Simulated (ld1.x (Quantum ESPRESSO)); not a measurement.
# Pseudopotential generation for Cr: TM, LDA (PZ)

Task: generate the file, and judge it by its errors in other configurations, its logarithmic derivatives, its ghosts and its cutoff.

Program: ld1.x (Quantum ESPRESSO) 7.5. Reference atom: LDA (PZ), scalar-relativistic, spherical and spin-unpolarised. All values are calculated.

### Step 1. The design

Typed settings, in words:

- element: chromium (Cr, Z = 24)
- type: norm-conserving Troullier–Martins (Kleinman–Bylander form)
- frozen core: [Ne] 3s2
- valence charge: 12
- reference configuration: 3p6 3d5 4s0 4p1
- partial waves: 4s (bound, empty): rc 2.05 bohr; 3p (bound): rc 1.45 bohr; 3d (bound): rc 2.10 bohr
- occupied shells without a wave: 4p
- local potential: the d channel
- core correction: a·sin(br)/r model core inside 0.90 bohr

### Step 2. The generation run

Cr.in reads:

```
 &input
   title='Cr', zed=24., rel=1, dft='PZ', iswitch=3,
   config='[Ar] 3d5 4s0 4p1',
   nld=3, rlderiv=2.30, eminld=-5.0, emaxld=5.0, deld=0.02
 /
 &inputp
   pseudotype=2, tm=.true., lloc=2,
   nlcc=.true., rcore=0.90,
   file_pseudopw='Cr.UPF', file_wfcaegen='ae.wfc', file_wfcncgen='nc.wfc', file_beta='beta', file_chi='chi'
 /
3
4S  1  0   0.00   0.00  2.05  2.05  0.0
3P  2  1   6.00   0.00  1.45  1.45  0.0
3D  3  2   5.00   0.00  2.10  2.10  0.0
 &test
   configts(1)='3p6 3d5 4s0 4p1'
 /
```

The run is started by

```bash
$ ld1.x < Cr.in > Cr.out
```

Output in Cr.out (without the banner and most projector matrices):

```text
     Program LD1 v.7.5
     --------------------------- All-electron run ----------------------------

     Cr
     scalar relativistic calculation

     atomic number is 24.00
     dft =PZ   lsd =0 sic =0 latt =0  beta=0.20 tr2=1.0E-14
     Exchange-correlation= PZ
                           (   1   1   0   0   0   0   0)
     mesh =1183 r(mesh) =  99.18097 a.u. xmin = -7.00 dx = 0.01250
     1 Ry =  13.60569312 eV, c = 137.03599908

     n l     nl                  e(Ry)          e(Ha)          e(eV)
     1 0     1S 1( 2.00)      -431.2999      -215.6500     -5868.1341
     2 0     2S 1( 2.00)       -49.0062       -24.5031      -666.7628
     2 1     2P 1( 6.00)       -41.2771       -20.6385      -561.6030
     3 0     3S 1( 2.00)        -5.5094        -2.7547       -74.9586
     3 1     3P 1( 6.00)        -3.4368        -1.7184       -46.7602
     3 2     3D 1( 5.00)        -0.3298        -0.1649        -4.4873
     4 0     4S 1( 0.00)        -0.3789        -0.1895        -5.1552
     4 1     4P 1( 1.00)        -0.1357        -0.0679        -1.8467

     final scf error:  3.2E-15 reached in  31 iterations

     Etot =   -2096.719564 Ry,   -1048.359782 Ha,  -28527.322957 eV

     Ekin =    2116.870941 Ry,    1058.435471 Ha,   28801.496405 eV
     Encl =   -5005.725301 Ry,   -2502.862651 Ha,  -68106.362309 eV
     Eh   =     885.091754 Ry,     442.545877 Ha,   12042.286793 eV
     Exc  =     -92.956958 Ry,     -46.478479 Ha,   -1264.743847 eV

     normalization and overlap integrals

     s(1S/1S) =  1.000000  <r> =   0.0637  <r2> =    0.0055  r(max) =   0.0417
     s(2S/2S) =  1.000000  <r> =   0.2939  <r2> =    0.1021  r(max) =   0.2428
     s(2P/2P) =  1.000000  <r> =   0.2602  <r2> =    0.0834  r(max) =   0.1988
     s(3S/3S) =  1.000000  <r> =   0.9042  <r2> =    0.9457  r(max) =   0.7764
     s(3P/3P) =  1.000000  <r> =   0.9678  <r2> =    1.1089  r(max) =   0.7961
     s(3D/3D) =  1.000000  <r> =   1.4674  <r2> =    3.0355  r(max) =   0.8369
     s(4S/4S) =  1.000000  <r> =   3.3052  <r2> =   12.7106  r(max) =   2.6763
     s(4P/4P) =  1.000000  <r> =   4.7797  <r2> =   27.1029  r(max) =   3.7041

     ------------------------ End of All-electron run ------------------------

     --------------------- Generating NC pseudopotential ---------------------

      Generating local pot.: lloc=2, matching radius rcloc =   2.1000

      Computing core charge for nlcc:

       r > 0.90 : true rho core
       r < 0.90 : rho core = a sin(br)/r    a=   4.07  b=   2.63

      Integrated core pseudo-charge :   3.32

      Wfc   4S  rcut= 2.058  Using Troullier-Martins method

      Wfc   3P  rcut= 1.451  Using Troullier-Martins method

     ------------------- End of pseudopotential generation -------------------

     [... the all-electron block is printed once more ...]


     Computing logarithmic derivative in   2.28923

       Warning: n=2, l=1 expected 0 nodes, found 1
       Setting wfc to zero for this iteration
       (This warning will only be printed once per wavefunction)

     Computing logarithmic derivative in   2.28923
     Computing the partial wave expansion
     R is outside the sphere for l=    0 j= 0.00
     R is outside the sphere for l=    1 j= 0.00
       no projector for channel:   2

     ---------------------- Testing the pseudopotential ----------------------

     Cr
     scalar relativistic calculation

     atomic number is 24.00   valence charge is 12.00
     dft =PZ   lsd =0 sic =0 latt =0  beta=0.20 tr2=1.0E-14
     mesh =1183 r(mesh) =  99.18097 xmin = -7.00 dx = 0.01250

     n l     nl             e AE (Ry)        e PS (Ry)    De AE-PS (Ry)
     2 1     3P   1( 6.00)       -3.43681       -3.43682        0.00001
     3 2     3D   1( 5.00)       -0.32981       -0.32981        0.00000
     1 0     4S   1( 0.00)       -0.37890       -0.37890       -0.00000
     3 1     4P   1( 1.00)       -0.13573       -0.12148       -0.01425  !

     eps = 2.2E-15  iter = 26

     Etot =   -2096.719564 Ry,   -1048.359782 Ha,  -28527.322957 eV
     Etotps =  -119.925586 Ry,     -59.962793 Ha,   -1631.670718 eV

     Ekin =      69.965436 Ry,      34.982718 Ha,     951.928257 eV
     Encl =    -283.351422 Ry,    -141.675711 Ha,   -3855.192491 eV
     Ehrt =      98.228455 Ry,      49.114228 Ha,    1336.466218 eV
     Ecxc =     -19.912860 Ry,      -9.956430 Ha,    -270.928266 eV
     (Ecc =      -2.692581 Ry,      -1.346291 Ha,     -36.634433 eV)
     Epseu=      15.144805 Ry,       7.572402 Ha,     206.055564 eV

     ---------------------- End of pseudopotential test ----------------------
```

Run time: 1.6 s. Hardware: 1 thread, shared host. This counts the later configuration tests of the new file too.

All-electron and pseudo partial waves u(r) = r·R(r), from the program's wave files:

| r (bohr) | 4s AE | 4s PS |
| --- | --- | --- |
| 0.105 | 0.0526 | 0.0163 |
| 0.210 | 0.1559 | 0.0326 |
| 0.315 | 0.0533 | 0.0491 |
| 0.420 | -0.0971 | 0.0657 |
| 0.525 | -0.2084 | 0.0827 |
| 0.630 | -0.2583 | 0.1000 |
| 0.735 | -0.2533 | 0.1181 |
| 0.840 | -0.2087 | 0.1372 |
| 0.945 | -0.1397 | 0.1580 |
| 1.050 | -0.0580 | 0.1810 |
| 1.155 | 0.0279 | 0.2071 |
| 1.260 | 0.1125 | 0.2369 |
| 1.365 | 0.1922 | 0.2709 |
| 1.470 | 0.2652 | 0.3093 |
| 1.575 | 0.3304 | 0.3513 |
| 1.680 | 0.3874 | 0.3952 |
| 1.785 | 0.4364 | 0.4383 |
| 1.890 | 0.4777 | 0.4779 |
| 1.995 | 0.5118 | 0.5118 |
| 2.100 | 0.5393 | 0.5393 |
| 2.205 | 0.5607 | 0.5607 |
| 2.310 | 0.5767 | 0.5767 |
| 2.415 | 0.5878 | 0.5878 |
| 2.520 | 0.5947 | 0.5947 |
| 2.625 | 0.5978 | 0.5978 |
| 2.730 | 0.5976 | 0.5976 |

### Step 3. Transferability test

Cr.test.in reads:

```
 &input
   title='Cr', zed=24., rel=1, dft='PZ', iswitch=2,
   config='[Ar] 3d5 4s0 4p1'
 /
 &test
   file_pseudo='Cr.UPF', nconf=10,
   configts(1)='3p6 3d5 4s0 4p1',
   configts(2)='3p6 3d5 4s1 4p0',
   configts(3)='3p6 3d5 4s0 4p0',
   configts(4)='3p6 3d4 4s0 4p0',
   configts(5)='3p6 3d4 4s2 4p0',
   configts(6)='3p6 3d3 4s0 4p0',
   configts(7)='3p6 3d4 4s1 4p0',
   configts(8)='3p6 3d5 4s0.5 4p0',
   configts(9)='3p6 3d5 4s0 4p1', lsdts(9)=1,
   configts(10)='3p6 3d5 4s1 4p0', lsdts(10)=1
 /
```

The run is started by

```bash
$ ld1.x < Cr.test.in > Cr.test.out
```

Cr.test.out, the pseudopotential blocks, each with the warnings that came before it:

```text
     Warning: n=2, l=1 expected 0 nodes, found 1
     ---------------------- Testing the pseudopotential ----------------------

     Cr
     scalar relativistic calculation

     atomic number is 24.00   valence charge is 12.00
     dft =PZ   lsd =0 sic =0 latt =0  beta=0.20 tr2=1.0E-14
     mesh =1183 r(mesh) =  99.18097 xmin = -7.00 dx = 0.01250

     n l     nl             e AE (Ry)        e PS (Ry)    De AE-PS (Ry)
     2 1     3P   1( 6.00)       -3.43681       -3.43682        0.00001
     3 2     3D   1( 5.00)       -0.32981       -0.32981        0.00000
     1 0     4S   1( 0.00)       -0.37890       -0.37890       -0.00000
     3 1     4P   1( 1.00)       -0.13573       -0.12148       -0.01425  !

     eps = 2.1E-15  iter = 26

     Etot =   -2096.719564 Ry,   -1048.359782 Ha,  -28527.322957 eV
     Etotps =  -119.925586 Ry,     -59.962793 Ha,   -1631.670718 eV

     Ekin =      69.965436 Ry,      34.982718 Ha,     951.928257 eV
     Encl =    -283.351422 Ry,    -141.675711 Ha,   -3855.192491 eV
     Ehrt =      98.228455 Ry,      49.114228 Ha,    1336.466218 eV
     Ecxc =     -19.912860 Ry,      -9.956430 Ha,    -270.928266 eV
     (Ecc =      -2.692581 Ry,      -1.346291 Ha,     -36.634433 eV)
     Epseu=      15.144805 Ry,       7.572402 Ha,     206.055564 eV

     ---------------------- End of pseudopotential test ----------------------

     ---------------------- Testing the pseudopotential ----------------------

     Cr
     [...]
     n l     nl             e AE (Ry)        e PS (Ry)    De AE-PS (Ry)
     2 1     3P   1( 6.00)       -3.33304       -3.32482       -0.00823  !
     3 2     3D   1( 5.00)       -0.23010       -0.21776       -0.01234  !
     1 0     4S   1( 1.00)       -0.30859       -0.29921       -0.00938  !
     3 1     4P   1( 0.00)       -0.07955       -0.07013       -0.00941  !

     eps = 7.3E-15  iter = 34

     Etot =   -2096.955018 Ry,   -1048.477509 Ha,  -28530.526465 eV
     Etotps =  -120.169188 Ry,     -60.084594 Ha,   -1634.985089 eV
     dEtot_ae =      -0.235453 Ry
     dEtot_ps =      -0.243602 Ry,   Delta E=       0.008148 Ry

     [...]
     ---------------------- End of pseudopotential test ----------------------

     ---------------------- Testing the pseudopotential ----------------------

     Cr
     [...]
     n l     nl             e AE (Ry)        e PS (Ry)    De AE-PS (Ry)
     2 1     3P   1( 6.00)       -3.85563       -3.84679       -0.00883  !
     3 2     3D   1( 5.00)       -0.74693       -0.73931       -0.00762  !
     1 0     4S   1( 0.00)       -0.74880       -0.75631        0.00751  !
     3 1     4P   1( 0.00)       -0.44851       -0.44914        0.00063

     eps = 4.0E-15  iter = 19

     Etot =   -2096.430209 Ry,   -1048.215105 Ha,  -28523.386080 eV
     Etotps =  -119.647161 Ry,     -59.823581 Ha,   -1627.882557 eV
     dEtot_ae =       0.289355 Ry
     dEtot_ps =       0.278425 Ry,   Delta E=       0.010930 Ry

     [...]
     ---------------------- End of pseudopotential test ----------------------

     ---------------------- Testing the pseudopotential ----------------------

     Cr
     [...]
     n l     nl             e AE (Ry)        e PS (Ry)    De AE-PS (Ry)
     2 1     3P   1( 6.00)       -4.88315       -4.88362        0.00047
     3 2     3D   1( 4.00)       -1.70088       -1.69170       -0.00918  !
     1 0     4S   1( 0.00)       -1.37919       -1.39888        0.01969  !
     3 1     4P   1( 0.00)       -0.98866       -0.98194       -0.00673  !

     eps = 7.0E-15  iter = 15

     Etot =   -2095.229013 Ry,   -1047.614506 Ha,  -28507.042973 eV
     Etotps =  -118.453763 Ry,     -59.226881 Ha,   -1611.645544 eV
     dEtot_ae =       1.490551 Ry
     dEtot_ps =       1.471823 Ry,   Delta E=       0.018728 Ry

     [...]
     ---------------------- End of pseudopotential test ----------------------

     ---------------------- Testing the pseudopotential ----------------------

     Cr
     [...]
     n l     nl             e AE (Ry)        e PS (Ry)    De AE-PS (Ry)
     2 1     3P   1( 6.00)       -3.61405       -3.61764        0.00359
     3 2     3D   1( 4.00)       -0.45724       -0.44325       -0.01399  !
     1 0     4S   1( 2.00)       -0.37333       -0.35840       -0.01493  !
     3 1     4P   1( 0.00)       -0.11076       -0.09066       -0.02010  !

     eps = 8.3E-15  iter = 24

     Etot =   -2096.959256 Ry,   -1048.479628 Ha,  -28530.584135 eV
     Etotps =  -120.174374 Ry,     -60.087187 Ha,   -1635.055654 eV
     dEtot_ae =      -0.239692 Ry
     dEtot_ps =      -0.248788 Ry,   Delta E=       0.009096 Ry

     [...]
     ---------------------- End of pseudopotential test ----------------------

     ---------------------- Testing the pseudopotential ----------------------

     Cr
     [...]
     n l     nl             e AE (Ry)        e PS (Ry)    De AE-PS (Ry)
     2 1     3P   1( 6.00)       -6.15181       -6.15169       -0.00012
     3 2     3D   1( 3.00)       -2.89523       -2.86150       -0.03373  !
     1 0     4S   1( 0.00)       -2.12846       -2.16212        0.03366  !
     3 1     4P   1( 0.00)       -1.65555       -1.63316       -0.02239  !

     eps = 5.6E-15  iter = 13

     Etot =   -2092.948657 Ry,   -1046.474329 Ha,  -28476.017156 eV
     Etotps =  -116.191689 Ry,     -58.095844 Ha,   -1580.868463 eV
     dEtot_ae =       3.770907 Ry
     dEtot_ps =       3.733897 Ry,   Delta E=       0.037010 Ry

     [...]
     ---------------------- End of pseudopotential test ----------------------

     ---------------------- Testing the pseudopotential ----------------------

     Cr
     [...]
     n l     nl             e AE (Ry)        e PS (Ry)    De AE-PS (Ry)
     2 1     3P   1( 6.00)       -4.20211       -4.20247        0.00036
     3 2     3D   1( 4.00)       -1.03630       -1.02226       -0.01404  !
     1 0     4S   1( 1.00)       -0.85878       -0.85110       -0.00768  !
     3 1     4P   1( 0.00)       -0.53074       -0.50377       -0.02697  !

     eps = 1.4E-15  iter = 25

     Etot =   -2096.348518 Ry,   -1048.174259 Ha,  -28522.274608 eV
     Etotps =  -119.575522 Ry,     -59.787761 Ha,   -1626.907858 eV
     dEtot_ae =       0.371047 Ry
     dEtot_ps =       0.350064 Ry,   Delta E=       0.020983 Ry

     [...]
     ---------------------- End of pseudopotential test ----------------------

     ---------------------- Testing the pseudopotential ----------------------

     Cr
     [...]
     n l     nl             e AE (Ry)        e PS (Ry)    De AE-PS (Ry)
     2 1     3P   1( 6.00)       -3.58061       -3.57133       -0.00928  !
     3 2     3D   1( 5.00)       -0.47606       -0.46507       -0.01099  !
     1 0     4S   1( 0.50)       -0.52289       -0.51917       -0.00372
     3 1     4P   1( 0.00)       -0.25722       -0.24873       -0.00849  !

     eps = 4.3E-15  iter = 18

     Etot =   -2096.747878 Ry,   -1048.373939 Ha,  -28527.708181 eV
     Etotps =  -119.965433 Ry,     -59.982716 Ha,   -1632.212864 eV
     dEtot_ae =      -0.028313 Ry
     dEtot_ps =      -0.039847 Ry,   Delta E=       0.011534 Ry

     [...]
     ---------------------- End of pseudopotential test ----------------------

     ---------------------- Testing the pseudopotential ----------------------

     Cr
     [...]
     n l     nl             e AE (Ry)        e PS (Ry)    De AE-PS (Ry)
     2 1     3P   1( 3.00)       -3.49323       -3.48936       -0.00387
     3 2     3D   1( 5.00)       -0.38280       -0.38699        0.00419
     1 0     4S   1( 0.00)       -0.40811       -0.40370       -0.00441
     3 1     4P   1( 1.00)       -0.15296       -0.13343       -0.01953  !
     2 1     3P   2( 3.00)       -3.19629       -3.18663       -0.00965  !
     3 2     3D   2( 0.00)       -0.11581       -0.11415       -0.00166
     1 0     4S   2( 0.00)       -0.24630       -0.28755        0.04125  !
     3 1     4P   2( 0.00)       -0.05385       -0.07000        0.01615  !

     eps = 9.3E-15  iter = 29

     Etot =   -2097.066779 Ry,   -1048.533390 Ha,  -28532.047056 eV
     Etotps =  -120.283178 Ry,     -60.141589 Ha,   -1636.536005 eV
     dEtot_ae =      -0.347215 Ry
     dEtot_ps =      -0.357592 Ry,   Delta E=       0.010377 Ry

     [...]
     ---------------------- End of pseudopotential test ----------------------

     ---------------------- Testing the pseudopotential ----------------------

     Cr
     [...]
     n l     nl             e AE (Ry)        e PS (Ry)    De AE-PS (Ry)
     2 1     3P   1( 3.00)       -3.38889       -3.37067       -0.01821  !
     3 2     3D   1( 5.00)       -0.28428       -0.27089       -0.01339  !
     1 0     4S   1( 1.00)       -0.34128       -0.32531       -0.01597  !
     3 1     4P   1( 0.00)       -0.09581       -0.07951       -0.01630  !
     2 1     3P   2( 3.00)       -3.09374       -3.07112       -0.02263  !
     3 2     3D   2( 0.00)       -0.01737       -0.00521       -0.01216  !
     1 0     4S   2( 0.00)       -0.17615       -0.20717        0.03102  !
     3 1     4P   2( 0.00)       -0.01194       -0.01552        0.00358

     eps = 7.8E-15  iter = 27

     Etot =   -2097.316373 Ry,   -1048.658186 Ha,  -28535.442951 eV
     Etotps =  -120.541499 Ry,     -60.270750 Ha,   -1640.050651 eV
     dEtot_ae =      -0.596809 Ry
     dEtot_ps =      -0.615914 Ry,   Delta E=       0.019105 Ry

     [...]
     ---------------------- End of pseudopotential test ----------------------
```

The tests as a table, with energies relative to 3p6 3d5 4s0 4p1. Spin-polarised rows fill open shells by Hund's rule and count from the unpolarised reference.

```csv
valence configuration,charge,ΔE all-electron (eV),error AE − PS (meV)
3p6 3d5 4s1 4p0,0,-3.204,+111
3p6 3d5 4s0 4p0,+1,3.937,+149
3p6 3d4 4s0 4p0,+2,20.280,+255
3p6 3d4 4s2 4p0,0,-3.261,+124
3p6 3d3 4s0 4p0,+3,51.306,+504
3p6 3d4 4s1 4p0,+1,5.048,+285
3p6 3d5 4s0.5 4p0,+0.5,-0.385,+157
3p6 3d5 4s0 4p1 (spin-polarised),0,-4.724,+141
3p6 3d5 4s1 4p0 (spin-polarised),0,-8.120,+260
```

### Step 4. Does it scatter like the atom?

Taken from the files of the generation run. The phase is arctan(r·u′/u) with u = r·R, unwrapped, with energies in Ry. A pole is an energy at which the radial function vanishes at the test radius. The pseudo phase is shifted by a multiple of π to meet the all-electron one at the reference energy. Levels narrower than the energy grid can be missing from the poles. The last column is the largest difference on the grid between −1 and +1 Ry.

```tsv
channel	radius (bohr)	reference (Ry)	poles AE	poles PS	window around the reference with phases within 0.05 rad (Ry)	largest difference near zero (rad)
s	2.29	-0.38	3.40	2.63	below 2.1	0.036
p	2.29	-3.44	-3.34, 4.49	-3.34, 4.50	below -0.6	0.469
d	2.29	-0.33	0.05	0.08	below 0.8	0.064
```

Phases (rad) along the scan:

| E (Ry) | p AE | p PS | d AE | d PS |
| --- | --- | --- | --- | --- |
| -5.00 | 1.346 | 1.349 | 1.377 | 1.379 |
| -4.48 | 1.319 | 1.324 | 1.365 | 1.368 |
| -3.96 | 1.256 | 1.262 | 1.352 | 1.355 |
| -3.44 | -1.298 | -1.298 | 1.336 | 1.340 |
| -2.92 | -1.759 | -1.753 | 1.315 | 1.320 |
| -2.40 | -1.817 | -1.808 | 1.286 | 1.293 |
| -1.88 | -1.864 | -1.849 | 1.242 | 1.252 |
| -1.36 | -1.919 | -1.896 | 1.163 | 1.177 |
| -0.84 | -1.996 | -1.958 | 0.929 | 0.951 |
| -0.32 | -2.123 | -2.053 | -0.949 | -0.949 |
| 0.20 | -2.371 | -2.220 | -1.653 | -1.631 |
| 0.72 | -2.929 | -2.570 | -1.820 | -1.774 |
| 1.24 | -3.750 | -3.299 | -1.963 | -1.872 |
| 1.76 | -4.218 | -4.000 | -2.183 | -1.983 |
| 2.28 | -4.429 | -4.330 | -2.680 | -2.150 |
| 2.80 | -4.542 | -4.492 | -3.612 | -2.469 |
| 3.32 | -4.613 | -4.586 | -4.184 | -3.109 |
| 3.84 | -4.664 | -4.651 | -4.418 | -3.823 |
| 4.36 | -4.703 | -4.701 | -4.536 | -4.201 |
| 4.88 | -4.737 | -4.744 | -4.609 | -4.386 |

### Step 5. Plane-wave convergence, by spherical Bessel functions

This step uses the generator's waves and projectors in a separate script. Basis: spherical Bessel functions vanishing at 20 bohr, q² up to the cutoff; potential fixed at the reference.

All-electron valence levels (Ry): 4s -0.3789, 3p -3.4368, 4p -0.1357, 3d -0.3298. The lowest levels of each channel (Ry) by cutoff; the last column sums, over occupied levels, occupation times the distance from the level at 400 Ry. A positive value at high cutoff is not a bound level.

| cutoff (Ry) | s #1 | s #2 | p #1 | p #2 | d #1 | f #1 | Σ f·Δε (mRy) |
| --- | --- | --- | --- | --- | --- | --- | --- |
| 8 | -0.4993 | -0.2568 | -1.5172 | -0.0717 | 0.0168 | 0.0844 | 13300.8 |
| 12 | -2.6530 | -0.3737 | -2.2704 | -0.0915 | 0.0157 | 0.0844 | 8756.3 |
| 18 | -4.8688 | -0.3783 | -2.9312 | -0.1050 | 0.0103 | 0.0844 | 4750.5 |
| 25 | -5.7736 | -0.3784 | -3.2576 | -0.1129 | -0.0345 | 0.0844 | 2560.9 |
| 35 | -6.2024 | -0.3787 | -3.4017 | -0.1190 | -0.2423 | 0.0844 | 650.8 |
| 50 | -6.2572 | -0.3789 | -3.4347 | -0.1213 | -0.3260 | 0.0844 | 32.1 |
| 60 | -6.2576 | -0.3789 | -3.4364 | -0.1215 | -0.3293 | 0.0844 | 5.1 |
| 80 | -6.2584 | -0.3789 | -3.4365 | -0.1215 | -0.3296 | 0.0844 | 2.7 |
| 100 | -6.2594 | -0.3789 | -3.4367 | -0.1215 | -0.3297 | 0.0844 | 0.8 |
| 120 | -6.2595 | -0.3789 | -3.4368 | -0.1215 | -0.3298 | 0.0844 | 0.2 |
| 400 | -6.2595 | -0.3789 | -3.4368 | -0.1215 | -0.3298 | 0.0844 | 0.0 |

The sum stays within 10 mRy from 60 Ry and within 1 mRy from 100 Ry. The sum leaves out empty levels, which can need more. Ghost test: ghost state, bound below the all-electron valence or empty levels of the same l: s at -85.2 eV.

### Step 6. Outcome

```
                                                quantity                          value
               cutoffs for 10 and 1 mRy, occupied levels               60 Ry and 100 Ry
                                            bound ghosts                 s at -85.16 eV
                       largest miss of a reference level                   194 meV (4p)
         largest test error (AE − PS), unpolarised tests  +504 meV, for 3p6 3d3 4s0 4p0
largest phase difference near zero energy, channels read                      0.469 rad
```

**Reading.** A bound ghost (s) makes it unfit for use: electrons can fall into a state that the atom doesn't have. Already in the reference configuration the 4p level is off by 194 meV; it has no partial wave or projector of its own. The worst unpolarised test, 3p6 3d3 4s0 4p0, is off by 504 meV on 51.3 eV; by total energies transferability rates as poor. That test lies far up in energy; among those under 40 eV, nearer to bonding, the largest error is 285 meV. The potential is of middling hardness: the looser tolerance needs 60 Ry. Near zero energy the largest phase difference among the channels read is 0.47 rad, in the p channel.
